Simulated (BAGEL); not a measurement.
# SiH3O2 (SMILES O[SiH]O): UHF/STO-3G (density fitting with qzvpp-jkfit)

Aim: the electronic atomisation energy of SiH3O2 at UHF/STO-3G (density fitting with qzvpp-jkfit), from 4 runs. 

Program for the calculation: BAGEL 1.2.2.

13 further runs of the same task are left out: 13 set aside as unsound or not needed.

## (1) The system as given

SiH3O2: 6 atoms, total charge 0, spin state doublet. SMILES: `O[SiH]O`. Geometry: relaxed at PBE0-D4/def2-TZVP. This is one conformer, not always the lowest.

Bond lengths: O1–Si2 1.652 Å, Si2–O3 1.641 Å, O1–H4 0.958 Å, Si2–H5 1.496 Å, O3–H6 0.959 Å. Angles: O1–Si2–O3 107.5°, O1–Si2–H5 112.0°, O3–Si2–H5 104.2°, Si2–O1–H4 117.1°, Si2–O3–H6 117.2°.

## (2) A single-point energy at UHF/STO-3G (density fitting with qzvpp-jkfit)

job.json reads:

```json
{ "bagel" : [

{
  "title" : "molecule",
  "basis" : "sto-3g",
  "df_basis" : "qzvpp-jkfit",
  "angstrom" : "true",
  "geometry" : [
    { "atom" : "O", "xyz" : [   -1.186200,   -0.443400,   -0.202500 ] },
    { "atom" : "Si", "xyz" : [    0.358900,    0.083300,   -0.457100 ] },
    { "atom" : "O", "xyz" : [    1.071000,    0.255000,    1.010900 ] },
    { "atom" : "H", "xyz" : [   -1.625300,   -0.879000,   -0.934700 ] },
    { "atom" : "H", "xyz" : [    0.393800,    1.459300,   -1.043800 ] },
    { "atom" : "H", "xyz" : [    0.987700,   -0.475200,    1.627200 ] }
  ]
},
{ "title" : "uhf", "nopen" : 1 },
{ "title" : "print", "file" : "orbitals.molden", "orbitals" : "true" }

]}
```

Started as:

```console
$ BAGEL_NUM_THREADS=1 BAGEL job.json > job.out
```

Log:

```text
* using 1 threads per process

  ===============================================================
  ===============================================================

  *** Geometry ***

  { "atom" : "O", "xyz" : [     -2.241593,     -0.837905,     -0.382670 ] },
  { "atom" : "Si", "xyz" : [      0.678223,      0.157414,     -0.863794 ] },
  { "atom" : "O", "xyz" : [      2.023897,      0.481880,      1.910324 ] },
  { "atom" : "H", "xyz" : [     -3.071372,     -1.661069,     -1.766327 ] },
  { "atom" : "H", "xyz" : [      0.744174,      2.757677,     -1.972496 ] },
  { "atom" : "H", "xyz" : [      1.866482,     -0.897998,      3.074962 ] },

  Number of auxiliary basis functions:      336

  Since a DF basis is specified, we compute 2- and 3-index integrals:
    o Being stored without compression. Storage requirement is 0.001 GB

  Number of basis functions:       22
  Number of electrons      :       33

    * METHOD: MOLECULE                             0.06

  *** Open-shell HF ***

  === Nuclear Repulsion ===
   111.6089976352

      * DIIS with orbital gradients will be used.

  === UHF iteration (sto-3g) ===
      0       -434.90541708          0.04396717           0.01
      1       -434.98578959          0.01077061           0.01
      2       -434.99186968          0.00298869           0.01
      3       -434.99249903          0.00095512           0.01
      4       -434.99270630          0.00025567           0.01
      5       -434.99273833          0.00005209           0.01
      6       -434.99274226          0.00002481           0.01
      7       -434.99274367          0.00001338           0.01
      8       -434.99274420          0.00000451           0.01
      9       -434.99274423          0.00000139           0.01
     10       -434.99274423          0.00000061           0.01
     11       -434.99274423          0.00000023           0.01
     12       -434.99274423          0.00000008           0.01
     13       -434.99274423          0.00000004           0.01
     14       -434.99274423          0.00000002           0.01
     15       -434.99274423          0.00000001           0.01
    * SCF iteration converged.

    * S^2 (UHF) is 0.7548

    * Permanent dipole moment:
           (   -0.023514,     0.758211,     0.628830) a.u.

    * METHOD: UHF                                  0.20

    * METHOD: PRINT                                0.00

  ===============================================================
```


## (3) The H atom, same level

hf.json reads:

```json
{ "bagel": [

{
  "title": "molecule",
  "basis": "sto-3g",
  "df_basis": "qzvpp-jkfit",
  "angstrom": "true",
  "geometry": [
    { "atom": "H", "xyz": [       0.000000,       0.000000,       0.000000 ] }
  ]
},

{
  "title": "uhf",
  "nopen": 1
},

{
  "title": "print",
  "file": "orbitals.molden",
  "orbitals": "true"
}

]}
```

Started as:

```console
$ BAGEL_NUM_THREADS=1 BAGEL hf.json > hf.out
```

Log:

```text
* using 1 threads per process

  ===============================================================
  ===============================================================

  *** Geometry ***

  { "atom" : "H", "xyz" : [      0.000000,      0.000000,      0.000000 ] },

  Number of auxiliary basis functions:       18

  Since a DF basis is specified, we compute 2- and 3-index integrals:
    o Being stored without compression. Storage requirement is 0.000 GB

  Number of basis functions:        1
  Number of electrons      :        1

    * METHOD: MOLECULE                             0.01

  *** Open-shell HF ***

  === Nuclear Repulsion ===
     0.0000000000

      * DIIS with orbital gradients will be used.

  === UHF iteration (sto-3g) ===
      0         -0.46658185          0.00000000           0.00
    * SCF iteration converged.

    * S^2 (UHF) is 0.7500

    * Permanent dipole moment:
           (    0.000000,     0.000000,     0.000000) a.u.

    * METHOD: UHF                                  0.01

    * METHOD: PRINT                                0.00

  ===============================================================
```

Run time: 0.18 s. Hardware: 1 thread of Arm Neoverse V2, shared host.

## (4) The O atom

hf.json reads:

```json
{ "bagel" : [

{
  "title" : "molecule",
  "basis" : "sto-3g",
  "df_basis" : "qzvpp-jkfit",
  "angstrom" : true,
  "geometry" : [
    { "atom" : "O", "xyz" : [       0.000000,       0.000000,       0.000000 ] }
  ]
},

{ "title" : "uhf", "nopen" : 2 },

{ "title" : "print", "file" : "orbitals.molden", "orbitals" : true }

]}
```

Run the same way, it converges to -73.80422 Eh (log not shown).

## (5) The Si atom at the same level

hf.json reads:

```json
{ "bagel" : [

{
  "title" : "molecule",
  "basis" : "sto-3g",
  "df_basis" : "qzvpp-jkfit",
  "angstrom" : true,
  "geometry" : [
    { "atom" : "Si", "xyz" : [       0.000000,       0.000000,       0.000000 ] }
  ]
},

{
  "title" : "uhf",
  "nopen" : 2
},

{
  "title" : "print",
  "file" : "orbitals.molden",
  "orbitals" : true
}

]}
```

Run the same way, it converges to -285.46647 Eh (log not shown).

## (6) Results

At UHF/STO-3G (density fitting with qzvpp-jkfit):

```
                     quantity          value
       molecule: total energy  -434.99274 Eh
      molecule: dipole moment         2.50 D
               molecule: ⟨S²⟩          0.755
         H atom: total energy    -0.46658 Eh
        H atom: dipole moment         0.00 D
                 H atom: ⟨S²⟩          0.750
         O atom: total energy   -73.80422 Eh
        O atom: dipole moment         0.00 D
                 O atom: ⟨S²⟩          2.000
        Si atom: total energy  -285.46647 Eh
       Si atom: dipole moment         0.00 D
                Si atom: ⟨S²⟩          2.000
electronic atomisation energy      14.098 eV
```

**Reading.** Taking the molecule apart into free atoms costs 14.10 eV (1360 kJ/mol), before zero-point energy and without spin-orbit coupling. Hartree–Fock lacks the correlation of the bonding pairs, which as a rule makes this value much too low; in minimal bases other errors can mask that. In a minimal basis such a difference can be off by several eV, whatever the method.
